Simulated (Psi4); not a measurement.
# SiNH4ClO (SMILES N[SiH](O)Cl) at r2SCAN/6-31G(d) (spherical functions)

What is the vertical singlet–triplet gap of SiNH4ClO at r2SCAN/6-31G* (spherical functions)? 

Program for the calculation: Psi4 1.11.

2 further runs of the same task are left out: 2 that didn't finish.

**1. The system as given**

SiNH4ClO: 8 atoms, total charge 0, spin state singlet. As SMILES, `N[SiH](O)Cl`. Geometry: relaxed at PBE0-D4/def2-TZVP. This is one conformer, not always the lowest.

Bond lengths: N1–Si2 1.700 Å, Si2–O3 1.631 Å, Si2–Cl4 2.058 Å, N1–H5 1.006 Å, N1–H6 1.007 Å, Si2–H7 1.474 Å, O3–H8 0.960 Å. Angles: N1–Si2–O3 111.2°, N1–Si2–Cl4 104.5°, O3–Si2–Cl4 112.6°, N1–Si2–H7 117.4°, O3–Si2–H7 103.8°, Cl4–Si2–H7 107.5°, Si2–N1–H5 120.7°, Si2–N1–H6 121.4°, Si2–O3–H8 116.7°, H5–N1–H6 112.4°.

**2. Energy and forces at r2SCAN/6-31G(d) (spherical functions)**

The input, input.inp:

```
memory 2200 MB

molecule {
  0 1
  N
  Si 1 R2
  O 2 R3 1 A3
  Cl 2 R4 3 A4 1 D4
  H 1 R5 2 A5 3 D5
  H 1 R6 5 A6 2 D6
  H 2 R7 3 A7 1 D7
  H 3 R8 2 A8 7 D8

  R2 = 1.699958
  R3 = 1.631159
  A3 = 111.16815
  R4 = 2.057647
  A4 = 112.62392
  D4 = -116.84752
  R5 = 1.005993
  A5 = 120.73598
  D5 = -147.44535
  R6 = 1.006997
  A6 = 112.38893
  D6 = 154.29842
  R7 = 1.474444
  A7 = 103.78735
  D7 = 127.15508
  R8 = 0.959805
  A8 = 116.72124
  D8 = 176.43377
  symmetry c1
}

set {
  reference            rks
  puream               true
  e_convergence        1e-09
  d_convergence        1e-08
  scf_type             pk
  dft_radial_points    99
  dft_spherical_points 590
}

result, w = gradient("r2scan/6-31G*", return_wfn=True)
print_variables()
```

The run is started by

```sh
$ psi4 input.inp input.out -n 1
```

input.out:

```text
[...]
  Running in c1 symmetry.
[...]
  Nuclear repulsion =  228.759090327484358
[...]
  Multiplicity = 1
[...]
  Nalpha       = 25
  Nbeta        = 25
[...]
    Number of basis functions: 72
[...]
   @RKS iter   1:  -881.64337340461736    4.17704e-02   1.33438e-02 ADIIS/DIIS
[...]
   @RKS iter  12:  -882.02698587875875   -1.25056e-12   2.03715e-09 DIIS
[...]
    Orbital Energies [Eh]
    ---------------------
    Doubly Occupied:
       1A   -101.171274     2A    -65.882784     3A    -18.978350
       4A    -14.163526     5A     -9.350138     6A     -7.092876
       7A     -7.087049     8A     -7.086797     9A     -5.254045
      10A     -3.598308    11A     -3.595642    12A     -3.593579
      13A     -0.980559    14A     -0.831976    15A     -0.778232
      16A     -0.535888    17A     -0.478804    18A     -0.456993
      19A     -0.389273    20A     -0.368322    21A     -0.327231
      22A     -0.308847    23A     -0.288882    24A     -0.288031
      25A     -0.243600
[...]
  @RKS Final Energy:  -882.02698587875875
   => Energetics <=
    Nuclear Repulsion Energy =            228.7590903274843583
    One-Electron Energy =               -1673.0481819456595076
    Two-Electron Energy =                 628.4790608810038748
    DFT Exchange-Correlation Energy =     -66.2169551415873485
    Empirical Dispersion Energy =           0.0000000000000000
    VV10 Nonlocal Energy =                  0.0000000000000000
    Total Energy =                       -882.0269858787587509
[...]
 Multipole Moments:
 ------------------------------------------------------------------------------------
     Multipole            Electronic (a.u.)      Nuclear  (a.u.)        Total (a.u.)
 ------------------------------------------------------------------------------------
 L = 1.  Multiply by 2.5417464519 to convert [e a0] to [Debye]
 Dipole X            :          3.6901460           -4.0010597           -0.3109137
 Dipole Y            :          2.0213746           -2.3994612           -0.3780865
 Dipole Z            :          2.6996015           -3.7787573           -1.0791558
 Magnitude           :                                                    1.1849869
[...]
  -Total Gradient:
     Atom            X                  Y                   Z
    ------   -----------------  -----------------  -----------------
       1       -0.002985872606     0.000922652191     0.002188185595
       2        0.004844919050    -0.005393728856    -0.000889015851
       3        0.006358799995     0.005079706649    -0.008353471922
       4       -0.004072311375    -0.003023860964    -0.000992850907
       5       -0.002137147049    -0.003509089100     0.003317638441
       6        0.003840809209     0.001934250629     0.002599850855
       7        0.000258002349    -0.000286312401    -0.001346376109
       8       -0.005662000440     0.004673194466     0.003699697261
[...]
```

It took 55 s on 1 thread of Intel Xeon Platinum 8259CL at 2.50GHz (Skylake/Cascade Lake), shared host; peak memory 1.2 GiB.

**3. The triplet at the same level**

The input, input.json:

```json
{
  "schema_name": "qcschema_input",
  "schema_version": 1,
  "molecule": {
    "schema_name": "qcschema_molecule",
    "schema_version": 2,
    "symbols": ["N", "Si", "O", "Cl", "H", "H", "H", "H"],
    "geometry": [-1.41691665, 1.67354146, -0.54613085, 0.99097238, -0.42745605, -0.21788542, 1.04180601, -1.62762111, 2.62086116, 0.32711159, -3.10217441, -2.96101186, -2.30017464, 1.88594667, -2.21608183, -1.52482001, 3.23596702, 0.53479249, 3.58424354, 0.52383208, -0.58316948, -0.52817845, -2.26993902, 3.2629901],
    "molecular_charge": 0,
    "molecular_multiplicity": 3,
    "fix_symmetry": "c1",
    "fix_com": true,
    "fix_orientation": true
  },
  "driver": "gradient",
  "model": {
    "method": "r2scan",
    "basis": "6-31G*"
  },
  "keywords": {
    "reference": "uks",
    "puream": true,
    "e_convergence": 1e-09,
    "d_convergence": 1e-08,
    "scf_type": "pk",
    "dft_radial_points": 99,
    "dft_spherical_points": 590,
    "maxiter": 100
  }
}
```

The run is started by

```sh
$ psi4 --qcschema input.json -n 1 --memory 2200MB
```

stdout:

```text
[...]
  Running in c1 symmetry.
[...]
  Nuclear repulsion =  228.759091881909143
[...]
  Multiplicity = 3
[...]
  Nalpha       = 26
  Nbeta        = 24
[...]
    Number of basis functions: 72
[...]
   @UKS iter   1:  -881.20784147026359    4.77303e-01   1.45848e-02 DIIS/ADIIS
[...]
   @UKS iter  18:  -881.76907206630017   -2.50111e-12   7.03637e-09 DIIS
[...]
   @S^2 Observed:                2.004982570E+00
[...]
    Orbital Energies [Eh]
    ---------------------
    Alpha Occupied:
       1A   -101.188335     2A    -65.906713     3A    -18.990715
       4A    -14.281032     5A     -9.366928     6A     -7.109969
       7A     -7.104026     8A     -7.103384     9A     -5.281092
      10A     -3.624136    11A     -3.623595    12A     -3.620657
      13A     -0.995954    14A     -0.942498    15A     -0.798318
      16A     -0.573051    17A     -0.557893    18A     -0.510198
      19A     -0.438107    20A     -0.415447    21A     -0.368527
      22A     -0.349828    23A     -0.327299    24A     -0.307764
      25A     -0.301282    26A     -0.027342
    Alpha Virtual:
[...]
  @UKS Final Energy:  -881.76907206630017
   => Energetics <=
    Nuclear Repulsion Energy =            228.7590918819091428
    One-Electron Energy =               -1671.2420143511585593
    Two-Electron Energy =                 626.8597699043350531
    DFT Exchange-Correlation Energy =     -66.1459195013857908
    Empirical Dispersion Energy =           0.0000000000000000
    VV10 Nonlocal Energy =                  0.0000000000000000
    Total Energy =                       -881.7690720663001684
[...]
 Multipole Moments:
 ------------------------------------------------------------------------------------
     Multipole            Electronic (a.u.)      Nuclear  (a.u.)        Total (a.u.)
 ------------------------------------------------------------------------------------
 L = 1.  Multiply by 2.5417464519 to convert [e a0] to [Debye]
 Dipole X            :        -17.6178518           17.0816123           -0.5362395
 Dipole Y            :         56.9078640          -56.6517216            0.2561424
 Dipole Z            :         35.4237605          -35.2450929            0.1786676
 Magnitude           :                                                    0.6205512
[...]
  -Total Gradient:
     Atom            X                  Y                   Z
    ------   -----------------  -----------------  -----------------
       1        0.008844219400    -0.005675816444     0.004475489288
       2       -0.050094903627     0.038887320679    -0.022142783500
       3       -0.011616337660     0.011979151424    -0.010358877000
       4       -0.001812138196     0.004770364064     0.004468670368
       5        0.046552792698    -0.004556505012     0.065564466479
       6        0.002539318312    -0.047086601700    -0.045703249408
       7       -0.003823514429    -0.002185887905     0.007655686841
       8        0.009257952046     0.003570125111    -0.004533883495
[...]
```

The result, in JSON:

```text
{
 "driver": "gradient",
 "model": {
  "method": "r2scan",
  "basis": "6-31G*"
 },
 "success": true,
 "return_result": [0.008844219399938312, -0.005675816443547976, 0.00447548928785764, -0.05009490362668338, 0.03888732067947062, -0.022142783500310764, -0.011616337659791087, 0.011979151424062369, -0.010358876999920802, -0.0018121381961001687, 0.004770364063783561, 0.004468670368074856, 0.04655279269776111, -0.0045565050118779905, 0.06556446647916758, 0.002539318312284839, -0.04708660170027379, -0.04570324940814151, -0.0038235144290395817, -0.002185887904798421, 0.00765568684092967, 0.009257952045709006, 0.0035701251110916293, -0.00453388349511985],
 "properties": {
  "calcinfo_nbasis": 72,
  "calcinfo_nmo": 72,
  "calcinfo_nalpha": 26,
  "calcinfo_nbeta": 24,
  "calcinfo_natom": 8,
  "nuclear_repulsion_energy": 228.75909188190914,
  "return_energy": -881.7690720663002,
  "return_gradient": [0.008844219399938312, -0.005675816443547976, 0.00447548928785764, -0.05009490362668338, 0.03888732067947062, -0.022142783500310764, -0.011616337659791087, 0.011979151424062369, -0.010358876999920802, -0.0018121381961001687, 0.004770364063783561, 0.004468670368074856, 0.04655279269776111, -0.0045565050118779905, 0.06556446647916758, 0.002539318312284839, -0.04708660170027379, -0.04570324940814151, -0.0038235144290395817, -0.002185887904798421, 0.00765568684092967, 0.009257952045709006, 0.0035701251110916293, -0.00453388349511985],
  "scf_one_electron_energy": -1671.2420143511586,
  "scf_two_electron_energy": 626.859769904335,
  "scf_xc_energy": -66.14591950138579,
  "scf_dipole_moment": [-0.5362394831755104, 0.25614238111432286, 0.17866760315079233],
  "scf_total_energy": -881.7690720663002,
  "scf_total_gradient": [0.008844219399938312, -0.005675816443547976, 0.00447548928785764, -0.05009490362668338, 0.03888732067947062, -0.022142783500310764, -0.011616337659791087, 0.011979151424062369, -0.010358876999920802, -0.0018121381961001687, 0.004770364063783561, 0.004468670368074856, 0.04655279269776111, -0.0045565050118779905, 0.06556446647916758, 0.002539318312284839, -0.04708660170027379, -0.04570324940814151, -0.0038235144290395817, -0.002185887904798421, 0.00765568684092967, 0.009257952045709006, 0.0035701251110916293, -0.00453388349511985],
  "scf_iterations": 18
 }
}
```

Wall time 1.9 min (1 thread of Intel Xeon Platinum 8259CL at 2.50GHz (Skylake/Cascade Lake), shared host); peak memory 1.2 GiB.

**4. Summary of results**

At r2SCAN/6-31G* (spherical functions):

| quantity | value |
| --- | --- |
| singlet: total energy | -882.02699 Eh |
| singlet: dipole moment | 3.01 D |
| singlet: HOMO energy | -6.63 eV |
| singlet: LUMO energy | 1.11 eV |
| singlet: HOMO–LUMO gap | 7.74 eV |
| singlet: largest force on an atom | 0.600 eV/Å |
| triplet: total energy | -881.76907 Eh |
| triplet: dipole moment | 1.58 D |
| triplet: HOMO energy (highest over α and β) | -0.74 eV |
| triplet: ⟨S²⟩ | 2.005 |
| triplet: largest force on an atom | 4.142 eV/Å |
| vertical energy of the triplet above the singlet | 7.018 eV |

What this shows: At this shape the triplet lies 7.02 eV (677 kJ/mol) above the singlet. The largest force (singlet) is 0.60 eV/Å: the shape isn't a stationary point for this species at this level.
